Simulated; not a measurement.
# VMo3Se8: the cost of one run

Computed with an electronic-structure code (DFT PBE, scalar-relativistic, plane waves, PAW, unless a step's input says otherwise).

## Step 1: Starting point

The structure is hexagonal, space group P-6m2 (No. 187). The conventional cell has a = 3.437 Å, b = 3.437 Å, c = 28.723 Å, α = 90.00°, β = 90.00°, γ = 120.00°. V (site symmetry -6m2) is surrounded by 6 Se at 2.62 Å. Mo (site symmetry 3m) has 6 Se at 2.62 Å as nearest neighbours. Mo (site symmetry -6m2) is surrounded by 6 Se at 2.62 Å. Se (site symmetry 3m) has 3 Mo at 2.62 Å as nearest neighbours. Se (site symmetry 3m) is surrounded by 3 V at 2.62 Å.

Coordinates:

```
CELL_PARAMETERS angstrom
3.43725 0.00000 0.00000
-1.71862 2.97675 0.00000
0.00000 0.00000 28.72301
ATOMIC_POSITIONS crystal
V 0.00000 0.00000 0.00000
Mo 0.00000 0.00000 0.75000
Mo 0.00000 0.00000 0.25000
Mo 0.00000 0.00000 0.50000
Se 0.33333 0.66667 0.80948
Se 0.33333 0.66667 0.30948
Se 0.66667 0.33333 0.94052
Se 0.66667 0.33333 0.44052
Se 0.66667 0.33333 0.05948
Se 0.66667 0.33333 0.55948
Se 0.33333 0.66667 0.69052
Se 0.33333 0.66667 0.19052
```

The start is an ordering of an alloy on its end members' structure types: elements ordered on the sites of the MoSe2 type, V/Mo on Mo (P-6m2, No. 187).

## Step 2: A first look at the guess

input.yaml reads:

```yaml
crystal:
  lattice:
    - [3.43724922, 0.0, 0.0]
    - [-1.71862461, 2.97674514, 0.0]
    - [0.0, 0.0, 28.72300822]
  atoms:
    - { symbol: V, position: [0.0, 0.0, 0.0], spin: 2.0 }
    - { symbol: Mo, position: [0.0, 0.0, 0.75], spin: -1.0 }
    - { symbol: Mo, position: [0.0, 0.0, 0.25], spin: -1.0 }
    - { symbol: Mo, position: [0.0, 0.0, 0.5], spin: 1.0 }
    - { symbol: Se, position: [0.33333333, 0.66666667, 0.80947512] }
    - { symbol: Se, position: [0.33333333, 0.66666667, 0.30947512] }
    - { symbol: Se, position: [0.66666667, 0.33333333, 0.94052488] }
    - { symbol: Se, position: [0.66666667, 0.33333333, 0.44052488] }
    - { symbol: Se, position: [0.66666667, 0.33333333, 0.05947512] }
    - { symbol: Se, position: [0.66666667, 0.33333333, 0.55947512] }
    - { symbol: Se, position: [0.33333333, 0.66666667, 0.69052488] }
    - { symbol: Se, position: [0.33333333, 0.66666667, 0.19052488] }
basis:
  ecutwfc: 420
kpoints:
  mp_grid: { grid: [6, 6, 1] }
hamiltonian:
  xc: pbe
scf:
  occupations: { method: gaussian, width: 0.1 }
  lower_state_search: "off"
output:
  forces: true
  stress: true
  eigenvalues: true
  populations: true
magnetization:
  spin_polarized: true
```

On the command line:

```sh
> dft run input.yaml --threads 4 --pin off --max-ram 8192MiB --backend cpu --events-out ev --progress --plain --runs-dir out
```

**Question.** How long does this run take on 4 threads of Intel Xeon at 2.50GHz (Skylake/Cascade Lake), shared host, and how much memory does it need?

About 60 s, with a peak of 1.1 GiB.
